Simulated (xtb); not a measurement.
# CH6ClNSn (SMILES [CH3][SnH]([NH2])[Cl]): GFN2-xTB

We compute a geometry optimisation of CH6ClNSn. 

The calculation is run with xtb 6.7.1.

4 further runs of the same task are left out: 4 set aside as unsound or not needed.

## Step 1: The molecule

CH6ClNSn: 10 atoms, total charge 0, spin state singlet. SMILES: `[CH3][SnH]([NH2])[Cl]`. The shape comes from GFN2-xTB, which is rough for such elements, and wasn't checked as a minimum. This is one conformer, not always the lowest. The run starts from this shape.

Bond lengths: C1–Sn2 2.171 Å, Sn2–N3 2.030 Å, Sn2–Cl4 2.330 Å, C1–H5 1.083 Å, C1–H6 1.085 Å, C1–H7 1.083 Å, Sn2–H8 1.701 Å, N3–H9 1.012 Å, N3–H10 1.013 Å. Some angles: C1–Sn2–N3 109.7°, C1–Sn2–Cl4 108.8°, N3–Sn2–Cl4 108.8°, C1–Sn2–H8 116.8°, N3–Sn2–H8 104.6°, Cl4–Sn2–H8 107.8°, Sn2–C1–H5 110.2°, Sn2–C1–H6 108.5°, Sn2–C1–H7 109.5°, Sn2–N3–H9 114.2°.

## Step 2: A structure relaxation at GFN2-xTB

input.xyz

```xyz
10

C     -0.853970     1.447290    -0.007720
Sn    -0.049570    -0.494960    -0.548740
N      1.611080    -0.879160     0.553050
Cl    -1.649040    -2.125710    -0.090420
H     -1.606630     1.752610    -0.724660
H     -1.305390     1.371980     0.975830
H     -0.053580     2.176110     0.012420
H      0.449450    -0.694810    -2.162230
H      1.972560    -1.818480     0.444710
H      1.485100    -0.734880     1.547770
```

On the command line:

```sh
$ xtb input.xyz -o vtight --gfn 2 > xtb.out 2> xtb.err
```

Output:

```text
* xtb version 6.7.1
[...]
          :  # basis functions                  34          :
[...]
          :  # electrons                        26          :
[...]
          :  Hamiltonian                  GFN2-xTB          :
[...]
          :  net charge                          0          :
          :  unpaired electrons                  0          :
[...]
   *** convergence criteria satisfied after 17 iterations ***
[...]
   *** GEOMETRY OPTIMIZATION CONVERGED AFTER 11 ITERATIONS ***
[...]
   *** convergence criteria satisfied after 3 iterations ***
[...]
         ::                     SUMMARY                     ::
         :::::::::::::::::::::::::::::::::::::::::::::::::::::
         :: total energy             -14.767584360538 Eh    ::
         :: gradient norm              0.000086331926 Eh/a0 ::
         :: HOMO-LUMO gap              3.909964762283 eV    ::
         ::.................................................::
         :: SCC energy               -14.869577595365 Eh    ::
         :: -> isotropic ES            0.017127323386 Eh    ::
         :: -> anisotropic ES          0.002111289945 Eh    ::
         :: -> anisotropic XC          0.007652067964 Eh    ::
         :: -> dispersion             -0.005853606126 Eh    ::
         :: repulsion energy           0.101993234827 Eh    ::
         :: add. restraining           0.000000000000 Eh    ::
         :: total charge              -0.000000000000 e     ::
         :::::::::::::::::::::::::::::::::::::::::::::::::::::
[...]
        13        2.0000           -0.3939524             -10.7200 (HOMO)
        14                         -0.2502638              -6.8100 (LUMO)
[...]
     #   Z          covCN         q      C6AA      α(0)
     1   6 C        3.653    -0.136    23.470     6.957
     2  50 Sn       3.448     0.278   325.113    33.139
     3   7 N        2.544    -0.393    30.198     8.161
     4  17 Cl       0.807    -0.247   106.876    15.815
     5   1 H        0.926     0.055     2.254     2.348
     6   1 H        0.926     0.063     2.162     2.299
     7   1 H        0.926     0.061     2.187     2.313
     8   1 H        0.926     0.002     3.026     2.720
     9   1 H        0.865     0.158     1.344     1.816
    10   1 H        0.866     0.158     1.344     1.816
[...]
     #   Z sym  total        # sym  WBO       # sym  WBO       # sym  WBO
 ---------------------------------------------------------------------------
     1   6 C    3.991 --     5 H    0.981     7 H    0.980     6 H    0.973
                             2 Sn   0.662     8 H    0.152     3 N    0.130
                             4 Cl   0.110
     2  50 Sn   3.157 --     4 Cl   0.890     3 N    0.889     1 C    0.662
                             8 H    0.647
     3   7 N    3.149 --     9 H    0.957    10 H    0.956     2 Sn   0.889
                             1 C    0.130     8 H    0.107     4 Cl   0.107
     4  17 Cl   1.199 --     2 Sn   0.890     1 C    0.110     3 N    0.107
     5   1 H    0.997 --     1 C    0.981
     6   1 H    0.996 --     1 C    0.973
     7   1 H    0.996 --     1 C    0.980
     8   1 H    1.000 --     2 Sn   0.647     1 C    0.152     3 N    0.107
     9   1 H    0.975 --     3 N    0.957
[...]
molecular dipole:
                 x           y           z       tot (Debye)
 q only:        0.480       0.835      -0.030
   full:        0.246       0.845       0.221       2.307
molecular quadrupole (traceless):
[...]
          | TOTAL ENERGY              -14.767584360538 Eh   |
          | GRADIENT NORM               0.000086331926 Eh/α |
          | HOMO-LUMO GAP               3.909964762283 eV   |
           -------------------------------------------------
[...]
```

Standard error:

```text
normal termination of xtb
```

Wall time 0.27 s (1 thread of Intel Xeon at 2.50GHz (Skylake/Cascade Lake), shared host).

Steps, from the record of the run:

| step | energy from the first frame kept (eV) |
| --- | --- |
| 0 | 0.0000 |
| 1 | 0.0001 |
| 2 | 0.0000 |
| 3 | 0.0000 |
| 4 | -0.0001 |
| 5 | -0.0001 |
| 6 | -0.0001 |
| 7 | -0.0001 |
| 8 | -0.0001 |
| 9 | -0.0001 |
| 10 | -0.0001 |

After the run. Bond lengths: C1–Sn2 2.169 Å, Sn2–N3 2.029 Å, Sn2–Cl4 2.331 Å, C1–H5 1.083 Å, C1–H6 1.085 Å, C1–H7 1.083 Å, Sn2–H8 1.702 Å, N3–H9 1.012 Å, N3–H10 1.013 Å. Some angles: C1–Sn2–N3 109.6°, C1–Sn2–Cl4 108.8°, N3–Sn2–Cl4 108.9°, C1–Sn2–H8 116.8°, N3–Sn2–H8 104.7°, Cl4–Sn2–H8 107.8°, Sn2–C1–H5 110.2°, Sn2–C1–H6 108.5°, Sn2–C1–H7 109.4°, Sn2–N3–H9 114.3°.

## Step 3: Outcome

At GFN2-xTB:

```
                      quantity          value
       total energy at the end   -14.76758 Eh
                 dipole moment         2.31 D
                   HOMO energy      -10.72 eV
                   LUMO energy       -6.81 eV
                 HOMO–LUMO gap        3.91 eV
             dispersion energy  -15.37 kJ/mol
mean polarisability (D4 model)     77.4 bohr³
```

In words: At the final geometry: Bond lengths: C1–Sn2 2.169 Å, Sn2–N3 2.029 Å, Sn2–Cl4 2.331 Å, C1–H5 1.083 Å, C1–H6 1.085 Å, C1–H7 1.083 Å, Sn2–H8 1.702 Å, N3–H9 1.012 Å, N3–H10 1.013 Å. Some angles: C1–Sn2–N3 109.6°, C1–Sn2–Cl4 108.8°, N3–Sn2–Cl4 108.9°, C1–Sn2–H8 116.8°, N3–Sn2–H8 104.7°, Cl4–Sn2–H8 107.8°, Sn2–C1–H5 110.2°, Sn2–C1–H6 108.5°, Sn2–C1–H7 109.4°, Sn2–N3–H9 114.3°. The optimisation took 11 steps and changed the energy by -0.000 eV.
